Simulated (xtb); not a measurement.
# C2H10AlNSi (SMILES [CH3][AlH][NH]C[SiH3]) at GFN1-xTB

Aim: the vertical ionisation energy of C2H10AlNSi at GFN1-xTB, from 2 runs. 

The results are computed with xtb 6.7.1.

18 further runs of the same task are left out: 18 set aside as unsound or not needed.

### Step 1. The structure to begin with

The species is C2H10AlNSi (15 atoms), meant as a singlet with charge 0. SMILES: `[CH3][AlH][NH]C[SiH3]`. The shape is that of a PBE0-D4/def2-TZVP optimisation. This is one conformer, not always the lowest.

Bond lengths: C1–Al2 1.949 Å, Al2–N3 1.776 Å, N3–C4 1.455 Å, C4–Si5 1.887 Å, C1–H6 1.093 Å, C1–H7 1.095 Å, C1–H8 1.095 Å, Al2–H9 1.588 Å, N3–H10 1.010 Å, C4–H11 1.099 Å, C4–H12 1.096 Å, Si5–H13 1.490 Å, Si5–H14 1.491 Å, Si5–H15 1.488 Å. Some angles: C1–Al2–N3 119.6°, Al2–N3–C4 128.2°, N3–C4–Si5 111.2°, C1–Al2–H9 125.0°, N3–Al2–H9 115.4°, Al2–C1–H6 112.6°, Al2–C1–H7 111.1°, Al2–C1–H8 111.0°, Al2–N3–H10 120.0°, C4–N3–H10 111.8°.

### Step 2. Energy and gradient at GFN1-xTB

Input file .CHRG:

```
0
```

Input file .UHF:

```
0
```

Input file coord:

```
$coord angs
    -2.2388000     1.2773000     1.7131000  C
    -1.5479000     0.2613000     0.2005000  Al
     0.0669000    -0.4707000     0.2996000  N
     0.7798000    -1.2205000    -0.7234000  C
     2.3384000    -0.3098000    -1.2744000  Si
    -1.5427000     1.3019000     2.5554000  H
    -3.1825000     0.8558000     2.0735000  H
    -2.4498000     2.3128000     1.4271000  H
    -2.3229000     0.0208000    -1.1641000  H
     0.6261000    -0.3482000     1.1320000  H
     1.0320000    -2.2369000    -0.3913000  H
     0.1291000    -1.3477000    -1.5955000  H
     3.1788000    -0.0229000    -0.0776000  H
     3.1463000    -1.1084000    -2.2397000  H
     1.9652000     0.9845000    -1.9058000  H
$end
```

Started as:

```console
$ xtb coord --gfn 1 --grad > run.log
```

What it wrote:

```text
* xtb version 6.7.1
[...]
          :  # basis functions                  52          :
[...]
          :  # electrons                        30          :
[...]
          :  Hamiltonian                  GFN1-xTB          :
[...]
          :  net charge                          0          :
          :  unpaired electrons                  0          :
[...]
   *** convergence criteria satisfied after 10 iterations ***
[...]
         ::                     SUMMARY                     ::
         :::::::::::::::::::::::::::::::::::::::::::::::::::::
         :: total energy             -15.935896217038 Eh    ::
         :: gradient norm              0.048162930194 Eh/a0 ::
         :: HOMO-LUMO gap              4.244848477917 eV    ::
         ::.................................................::
         :: SCC energy               -16.096462932735 Eh    ::
         :: -> electrostatic           0.028813038728 Eh    ::
         :: repulsion energy           0.165576566828 Eh    ::
         :: dispersion energy         -0.005009851130 Eh    ::
         :: halogen bond corr.         0.000000000000 Eh    ::
         :: add. restraining           0.000000000000 Eh    ::
         :: total charge              -0.000000000000 e     ::
         :::::::::::::::::::::::::::::::::::::::::::::::::::::
[...]
        15        2.0000           -0.3639773              -9.9043 (HOMO)
        16                         -0.2079820              -5.6595 (LUMO)
[...]
     #   Z sym  total        # sym  WBO       # sym  WBO       # sym  WBO
 ---------------------------------------------------------------------------
     1   6 C    3.929 --     2 Al   0.950     6 H    0.938     7 H    0.937
                             8 H    0.936
     2  13 Al   3.115 --     3 N    1.034     1 C    0.950     9 H    0.831
     3   7 N    3.111 --     2 Al   1.034     4 C    0.929    10 H    0.909
                             5 Si   0.122
     4   6 C    3.938 --     5 Si   1.056     3 N    0.929    11 H    0.927
                            12 H    0.911
     5  14 Si   4.104 --     4 C    1.056    14 H    0.929    13 H    0.928
                            15 H    0.921     3 N    0.122
     6   1 H    0.997 --     1 C    0.938
     7   1 H    0.997 --     1 C    0.937
     8   1 H    0.997 --     1 C    0.936
     9   1 H    0.982 --     2 Al   0.831
[...]
          | TOTAL ENERGY              -15.935896217038 Eh   |
          | GRADIENT NORM               0.048162930194 Eh/α |
          | HOMO-LUMO GAP               4.244848477917 eV   |
           -------------------------------------------------
[...]
```

Standard error:

```text
normal termination of xtb
```

Wall time 0.038 s (1 thread of Intel Xeon 6975P-C (Granite Rapids), shared host).

### Step 3. The doublet cation at the same level

Input file input.inp:

```
$chrg 1
$spin 1
$end
```

Input file geom.xyz:

```xyz
15

C     -2.23880     1.27730     1.71310
Al    -1.54790     0.26130     0.20050
N      0.06690    -0.47070     0.29960
C      0.77980    -1.22050    -0.72340
Si     2.33840    -0.30980    -1.27440
H     -1.54270     1.30190     2.55540
H     -3.18250     0.85580     2.07350
H     -2.44980     2.31280     1.42710
H     -2.32290     0.02080    -1.16410
H      0.62610    -0.34820     1.13200
H      1.03200    -2.23690    -0.39130
H      0.12910    -1.34770    -1.59550
H      3.17880    -0.02290    -0.07760
H      3.14630    -1.10840    -2.23970
H      1.96520     0.98450    -1.90580
```

Started as:

```console
$ xtb geom.xyz -I input.inp --grad --gfn 1 > run.log
```

What it wrote:

```text
* xtb version 6.7.1
[...]
          :  # basis functions                  52          :
[...]
          :  # electrons                        29          :
[...]
          :  Hamiltonian                  GFN1-xTB          :
[...]
          :  net charge                          1          :
          :  unpaired electrons                  1          :
[...]
   *** convergence criteria satisfied after 14 iterations ***
[...]
         ::                     SUMMARY                     ::
         :::::::::::::::::::::::::::::::::::::::::::::::::::::
         :: total energy             -15.461189603547 Eh    ::
         :: gradient norm              0.092736041232 Eh/a0 ::
         :: HOMO-LUMO gap              5.398625746447 eV    ::
         ::.................................................::
         :: SCC energy               -15.621756319245 Eh    ::
         :: -> electrostatic           0.096927070404 Eh    ::
         :: repulsion energy           0.165576566828 Eh    ::
         :: dispersion energy         -0.005009851130 Eh    ::
         :: halogen bond corr.         0.000000000000 Eh    ::
         :: add. restraining           0.000000000000 Eh    ::
         :: total charge               1.000000000000 e     ::
         :::::::::::::::::::::::::::::::::::::::::::::::::::::
[...]
        15        1.0108           -0.5803919             -15.7933 (HOMO)
        16                         -0.3819961             -10.3946 (LUMO)
[...]
     #   Z sym  total        # sym  WBO       # sym  WBO       # sym  WBO
 ---------------------------------------------------------------------------
     1   6 C    3.954 --     2 Al   1.000     6 H    0.924     7 H    0.921
                             8 H    0.914     9 H    0.101
     2  13 Al   2.884 --     1 C    1.000     9 H    0.828     3 N    0.744
     3   7 N    3.151 --     4 C    1.185    10 H    0.908     2 Al   0.744
                             5 Si   0.153
     4   6 C    3.893 --     3 N    1.185    12 H    0.912    11 H    0.894
                             5 Si   0.787
     5  14 Si   3.797 --    14 H    0.906    13 H    0.906    15 H    0.901
                             4 C    0.787     3 N    0.153
     6   1 H    0.990 --     1 C    0.924
     7   1 H    0.988 --     1 C    0.921
     8   1 H    0.987 --     1 C    0.914
     9   1 H    0.986 --     2 Al   0.828     1 C    0.101
[...]
          | TOTAL ENERGY              -15.461189603547 Eh   |
          | GRADIENT NORM               0.092736041232 Eh/α |
          | HOMO-LUMO GAP               5.398625746447 eV   |
           -------------------------------------------------
[...]
```

Standard error:

```text
normal termination of xtb
```

Run time: 0.037 s. Hardware: 1 thread of Intel Xeon 6975P-C (Granite Rapids), shared host.

### Step 4. Summary of results

Level: GFN1-xTB.

| quantity | value |
| --- | --- |
| singlet C2H10AlNSi: total energy | -15.93590 Eh |
| singlet C2H10AlNSi: dipole moment | 1.95 D |
| singlet C2H10AlNSi: HOMO energy | -9.90 eV |
| singlet C2H10AlNSi: LUMO energy | -5.66 eV |
| singlet C2H10AlNSi: HOMO–LUMO gap | 4.24 eV |
| singlet C2H10AlNSi: dispersion energy | -13.15 kJ/mol |
| singlet C2H10AlNSi: largest force on an atom | 1.542 eV/Å |
| doublet cation: total energy | -15.46119 Eh |
| doublet cation: HOMO energy (partly filled) | -15.79 eV |
| doublet cation: LUMO energy | -10.39 eV |
| doublet cation: dispersion energy | -13.15 kJ/mol |
| doublet cation: largest force on an atom | 2.651 eV/Å |
| vertical ionisation energy (to the doublet cation) | 12.917 eV |

In words: The vertical ionisation energy comes to 12.92 eV (1246 kJ/mol). The largest force (singlet C2H10AlNSi) is 1.54 eV/Å: the shape isn't a stationary point for this species at this level. No empirical shift is applied, and without it xTB methods put this difference several eV too high. Mulliken charges (singlet C2H10AlNSi) run from -0.50 on N3 to +0.41 on Al2. Mulliken charges (doublet cation) run from -0.33 on N3 to +0.51 on Al2.
